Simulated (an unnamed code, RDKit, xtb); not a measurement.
# C4H10F2Si: which of the isomers drawn lies lowest?, part 2 of 2

A sample of isomers of C4H10F2Si is drawn. Aim: find which of them has the lowest free energy at 298.15 K, then its properties. The sample is small against all isomers, and the most stable one of this formula need not be in it.

xtb, the unnamed code and PySCF; isolated molecules.

## Step 10: c650b at MP2/def2-TZVPP

The input, input.yaml:

```yaml
crystal:
  periodic: [false, false, false]
  atoms:
    - symbol: C
      position_ang: [0.077770, 0.890050, 2.356364]
    - symbol: C
      position_ang: [0.256754, 1.024225, 0.837633]
    - symbol: C
      position_ang: [-1.073386, 1.281266, 0.144112]
    - symbol: C
      position_ang: [0.983718, -0.188440, 0.215338]
    - symbol: F
      position_ang: [-1.899541, 0.164396, 0.293251]
    - symbol: F
      position_ang: [1.284160, -2.952310, -0.112357]
    - symbol: Si
      position_ang: [0.087966, -1.853712, 0.116201]
    - symbol: H
      position_ang: [1.046006, 0.723754, 2.853870]
    - symbol: H
      position_ang: [-0.582004, 0.046332, 2.609139]
    - symbol: H
      position_ang: [-0.367599, 1.802622, 2.784855]
    - symbol: H
      position_ang: [0.870174, 1.924981, 0.646555]
    - symbol: H
      position_ang: [-1.600501, 2.145470, 0.582105]
    - symbol: H
      position_ang: [-0.940750, 1.454193, -0.937759]
    - symbol: H
      position_ang: [1.917738, -0.382656, 0.771472]
    - symbol: H
      position_ang: [1.300496, 0.051983, -0.815980]
    - symbol: H
      position_ang: [-0.607524, -2.244901, 1.369347]
    - symbol: H
      position_ang: [-0.806242, -1.961715, -1.063870]
basis:
  gaussian:
    orbitals: def2-TZVPP
correlation:
  method: mp2
  frozen_orbitals: {Si: 5, C: 1, F: 1, H: 0}
```

Started as:

```sh
dft run input.yaml --threads 4 --pin off --max-ram 7830MiB --events-out events.jsonl --progress --plain --runs-dir runs
```

The log of the run:

```text
Warning: RAYON_NUM_THREADS=4 ignored (pool sized by the plan → 4); use --threads N
Functional definition: HF
  name "HF"
  exchange = exact_x
  correlation = 0
2178 factors; integrals over basis functions are off by at most 1.2e-3 eV
mean field evaluation 1: about -17555.0200 eV, gradient 4.5e1 eV
mean field evaluation 2: about -17555.3353 eV, gradient 4.5e1 eV
mean field evaluation 4: about -17560.2755 eV, gradient 5.1e0 eV
mean field evaluation 8: about -17560.3580 eV, gradient 2.8e-1 eV
mean field -17560.35823962 eV, -645.3312624678 hartree, gradient 1.5e-6 eV, S^2 0.000000; 0 other end points of the search recorded, 0 dependent functions left out
11 core orbitals not correlated: weight in the atoms' cores, before any rotation towards them, 1.000 or more for the frozen orbitals, at most 0.000 for the correlated occupied ones
reference -17560.35823962 eV, -645.3312624678 hartree; 22, 22 occupied and 335, 335 virtual orbitals, 2178 factors
second order -35.94314489 eV of doubles, -0.00000000 eV of singles
Total energy: -17596.30138451 eV, -646.6521486793 hartree
```

Wall time 13 s (4 threads of Arm Neoverse V1, shared host); peak memory 1.4 GiB.

## Step 11: c742a at CCSD(T)/def2-SVP

The input, input.yaml:

```yaml
crystal:
  periodic: [false, false, false]
  atoms:
    - {symbol: C, position_ang: [1.270243, 2.243791, 0.623449]}
    - {symbol: C, position_ang: [0.853675, 0.780452, 0.766723]}
    - {symbol: C, position_ang: [0.339504, 0.166913, -0.523864]}
    - {symbol: C, position_ang: [-0.154357, -1.273232, -0.380236]}
    - {symbol: F, position_ang: [1.358713, 0.155093, -1.479668]}
    - {symbol: F, position_ang: [-1.330610, -1.239251, 0.379202]}
    - {symbol: Si, position_ang: [-0.524440, -2.145656, -2.052837]}
    - {symbol: H, position_ang: [2.057296, 2.352434, -0.138312]}
    - {symbol: H, position_ang: [1.659111, 2.640429, 1.573869]}
    - {symbol: H, position_ang: [0.419057, 2.875575, 0.319960]}
    - {symbol: H, position_ang: [0.052629, 0.671078, 1.517110]}
    - {symbol: H, position_ang: [1.704510, 0.170689, 1.119379]}
    - {symbol: H, position_ang: [-0.487109, 0.777479, -0.932768]}
    - {symbol: H, position_ang: [0.592278, -1.860117, 0.187550]}
    - {symbol: H, position_ang: [-1.332522, -1.233580, -2.910613]}
    - {symbol: H, position_ang: [0.737266, -2.522655, -2.746691]}
    - {symbol: H, position_ang: [-1.311229, -3.374481, -1.752213]}
basis:
  gaussian:
    orbitals: def2-SVP
correlation:
  method: ccsd_t
  frozen_orbitals: {Si: 5, C: 1, F: 1, H: 0}
```

Started as:

```sh
dft run input.yaml --threads 4 --pin off --max-ram 7830MiB --events-out events.jsonl --progress --plain --runs-dir runs
```

The log of the run, cut to the lines that bear on the results:

```text
Warning: RAYON_NUM_THREADS=4 ignored (pool sized by the plan → 4); use --threads N
Functional definition: HF
  name "HF"
[...]
1526 factors; integrals over basis functions are off by at most 1.2e-3 eV
[...]
mean field -17543.86255302 eV, -644.7250571664 hartree, gradient 2.1e-6 eV, S^2 0.000000; 0 other end points of the search recorded, 0 dependent functions left out
11 core orbitals not correlated: weight in the atoms' cores, before any rotation towards them, 1.000 or more for the frozen orbitals, at most 0.000 for the correlated occupied ones
reference -17543.86255302 eV, -644.7250571664 hartree; 22, 22 occupied and 119, 119 virtual orbitals, 1526 factors
second order -28.09717172 eV of doubles, -0.00000000 eV of singles
cycle   1  -29.29975699 eV  change    -1.2e0 eV  update   1.2e-1
[...]
cycle   9  -30.19514041 eV  change   -3.7e-6 eV  update   1.5e-5
perturbative correction -0.75925674 eV, -0.0279021705 hartree
Total energy: -17574.81695017 eV, -645.8626102801 hartree
```

Wall time 53 s (4 threads of Arm Neoverse V1, shared host); peak memory 1.5 GiB.

## Step 12: The ranking

Energies in kcal/mol from c650b; G adds the thermal terms to the CCSD(T)/def2-SVP + MP2/def2-TZVPP - MP2/def2-SVP energy. The columns left of the relaxed level are at the tight-binding geometries.

```csv
label,SMILES,spin,GFN2-xTB,HF/STO-3G,r2SCAN-D4/def2-SVP,B3LYP/def2-SVP,HF/def2-SVP,MP2/def2-SVP,CCSD(T)/def2-SVP + MP2/def2-TZVPP - MP2/def2-SVP,G,share at equilibrium,T1
c650b,C[C@H](CF)C[SiH2]F,singlet,0.0,0.0,0.0,0.0,0.0,0.0,0.0,0.0,100.0 %,0.010
c742a,CC[C@@H](F)[C@@H](F)[SiH3],singlet,42.8,17.4,47.4,45.5,48.2,52.6,53.8,51.0,< 0.1 %,0.010
```

Lowest found: c650b, `C[C@H](CF)C[SiH2]F`, a singlet. Bond lengths: C1–C2 1.535 Å, C2–C3 1.522 Å, C2–C4 1.545 Å, C3–F5 1.397 Å, C4–Si7 1.893 Å, F6–Si7 1.640 Å, C1–H8 1.101 Å, C1–H9 1.100 Å, C1–H10 1.102 Å, C2–H11 1.106 Å, C3–H12 1.103 Å, C3–H13 1.104 Å, C4–H14 1.104 Å, C4–H15 1.105 Å, Si7–H16 1.486 Å, Si7–H17 1.485 Å. Some angles: C1–C2–C3 111.3°, C1–C2–C4 112.6°, C3–C2–C4 111.1°, C2–C3–F5 109.5°, C2–C4–Si7 119.3°, C4–Si7–F6 104.6°, C1–C2–H11 107.9°, C3–C2–H11 105.6°, C4–C2–H11 108.0°, C2–C1–H8 111.0°.

```xyz
17

C     0.0778    0.8901    2.3564
C     0.2568    1.0242    0.8376
C    -1.0734    1.2813    0.1441
C     0.9837   -0.1884    0.2153
F    -1.8995    0.1644    0.2933
F     1.2842   -2.9523   -0.1124
Si    0.0880   -1.8537    0.1162
H     1.0460    0.7238    2.8539
H    -0.5820    0.0463    2.6091
H    -0.3676    1.8026    2.7849
H     0.8702    1.9250    0.6466
H    -1.6005    2.1455    0.5821
H    -0.9407    1.4542   -0.9378
H     1.9177   -0.3827    0.7715
H     1.3005    0.0520   -0.8160
H    -0.6075   -2.2449    1.3693
H    -0.8062   -1.9617   -1.0639
```

## Step 13: Summary of results

What follows sums up all 2 parts.

| quantity | value |
| --- | --- |
| lowest structure found | C[C@H](CF)C[SiH2]F, singlet |
| next finalist | CC[C@@H](F)[C@@H](F)[SiH3], singlet, 51.0 kcal/mol higher in G |
| share at equilibrium, among the finalists | 100.0 % |
| funnel | 20 starts, 20 minima at GFN2-xTB, 6 screening runs, 3 relaxed, 2 ranked |

The lowest structure found is `C[C@H](CF)C[SiH2]F`. The margin of 51.0 kcal/mol over the next finalist is beyond the usual error of the last level; it says nothing of structures that weren't ranked. GFN2-xTB, HF/STO-3G, r2SCAN-D4/def2-SVP, B3LYP/def2-SVP, HF/def2-SVP and MP2/def2-SVP already put its bonding pattern lowest among the structures in one piece. 2 minima inside the window were never screened. Lowest found is not proven lowest: the search is finite, and each finalist counts with one conformer. Only 5 drawn patterns were tried, so whole families of isomers are missing, and the result ranks this sample alone.
